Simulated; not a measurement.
# CrH₄ (singlet): from Hartree-Fock to the top rungs, def2-SVP

One table from this session's results is given with a row withheld; the runs are named, their logs left out.

Program: an electronic-structure code, Gaussian basis. Level of theory: def2-SVP, core rule «outside noble gas», up to 9 orbitals frozen. These are calculated values, not measurements.

The runs, in order: UHF; CCSD(T) on RHF; CCSD(T) on UHF; CISD; CCSDT(Q) on RHF; CCSDT(Q) on UHF; CASSCF and MRCISD+Q, 10 electrons in 10 orbitals; CASSCF and MRCISD+Q(relaxed), 10 electrons in 10 orbitals; CASSCF and NEVPT2, 10 electrons in 10 orbitals.

16 further runs of the same task are left out: 5 that didn't finish, 11 set aside as unsound or not needed.

### The system

The geometry is a PBE0/def2-TZVP stationary point (not a proven minimum) of the parent state, kept for this charge and spin.

5 atoms, charge 0, spin multiplicity 1.

Atoms are counted from 1 here; the program's logs count them from 0.

Bond lengths: Cr1–H2 1.593 Å, Cr1–H3 1.593 Å, Cr1–H4 1.593 Å, Cr1–H5 1.593 Å. Angles: H2–Cr1–H3 109.5°, H2–Cr1–H4 109.5°, H2–Cr1–H5 109.5°, H3–Cr1–H4 109.5°, H3–Cr1–H5 109.5°, H4–Cr1–H5 109.5°.

Geometry (Å):

```
Cr    0.0000    0.0000    0.0000
H     0.9199    0.9213    0.9186
H    -0.9215   -0.9170    0.9213
H    -0.9184    0.9185   -0.9229
H     0.9200   -0.9229   -0.9170
```

Set-up of the first run:

The input, in.yaml:

```yaml
crystal:
  periodic: [false, false, false]
  atoms:
    - {symbol: Cr, position_ang: [0.000000, 0.000000, 0.000000]}
    - {symbol: H, position_ang: [0.919905, 0.921316, 0.918584]}
    - {symbol: H, position_ang: [-0.921510, -0.917008, 0.921282]}
    - {symbol: H, position_ang: [-0.918360, 0.918550, -0.922890]}
    - {symbol: H, position_ang: [0.919965, -0.922858, -0.916975]}
basis:
  gaussian: {orbitals: def2-SVP}
magnetization: {spin_polarized: true, initial_magnetization: 0}
hamiltonian: {xc: hf}
output: {orbitals: {seedname: orbitals}}
```

Launch:

```sh
dft run in.yaml --threads 1 --pin off --events-out ev --progress --plain --max-ram 2393MiB
```

Steps of the session up to this table: UHF; CCSD(T) on RHF; CCSD(T) on UHF; CISD; CCSDT(Q) on RHF; CCSDT(Q) on UHF; CASSCF and MRCISD+Q, 10 electrons in 10 orbitals; CASSCF and MRCISD+Q(relaxed), 10 electrons in 10 orbitals; CASSCF and NEVPT2, 10 electrons in 10 orbitals.

One of the session's tables, all rows but one given; the rest of the session is left out.

| method | from RCCSDT(Q) (kcal/mol) |
| --- | --- |
| RHF | ? |
| RMP2 | +42.52 |
| UMP2 | +8.17 |
| CISD | +41.39 |
| RCCSD | +19.71 |
| UCCSD | -21.90 |
| RCCSD(T) | +7.72 |
| UCCSD(T) | -38.38 |
| RCCSDT | +1.81 |
| UCCSDT | -46.39 |
| RCCSDT(Q) | 0 |
| UCCSDT(Q) | -44.47 |
| CASSCF valence | +80.76 |
| NEVPT2 valence | +16.43 |
| MRCISD valence | +2.77 |
| MRCISD+Q valence | -2.01 |
| MRCISD+Q(relaxed) valence | -3.04 |

Q: Estimate the row for RHF from the others.

As computed: from RCCSDT(Q) (kcal/mol): +193.79. In the column «from RCCSDT(Q) (kcal/mol)» it is the highest.

Left out of the table: UHF (another determinant or state than the rows shown).

Limits of these values: The determinant is far from a pure spin state, so its energy mixes those of several spin states (harmless only where they are near-degenerate, as at dissociation). The report flags that the cluster equations may have other roots. The program flags RCCSD(T), UCCSD(T), RCCSDT(Q), UCCSDT(Q) as in doubt, so the zero of the table is itself unsure. Warnings: restricted reference is unstable; spin contamination; coupled cluster took another determinant than the lowest; large T1 diagnostic. Restricted and unrestricted rows rest on different reference determinants; where their highest levels disagree by more than a few hundredths of an eV, they describe different states and don't form one ladder. Warnings in the runs' records: large orbital response.

Timing: 9 timed runs behind this (inputs of 5 atoms) took 1.8 to 79 s of wall time each (median 8 s), on one thread of AMD EPYC 9B45. Of these: CCSD(T)/def2-SVP (2 runs), 6.5 to 34 s each; CCSDT(Q)/def2-SVP (2 runs), 14 to 79 s each. The times give a sense of scale, and aren't a controlled comparison. The hosts were shared, so the times are rough. The program was a development build.
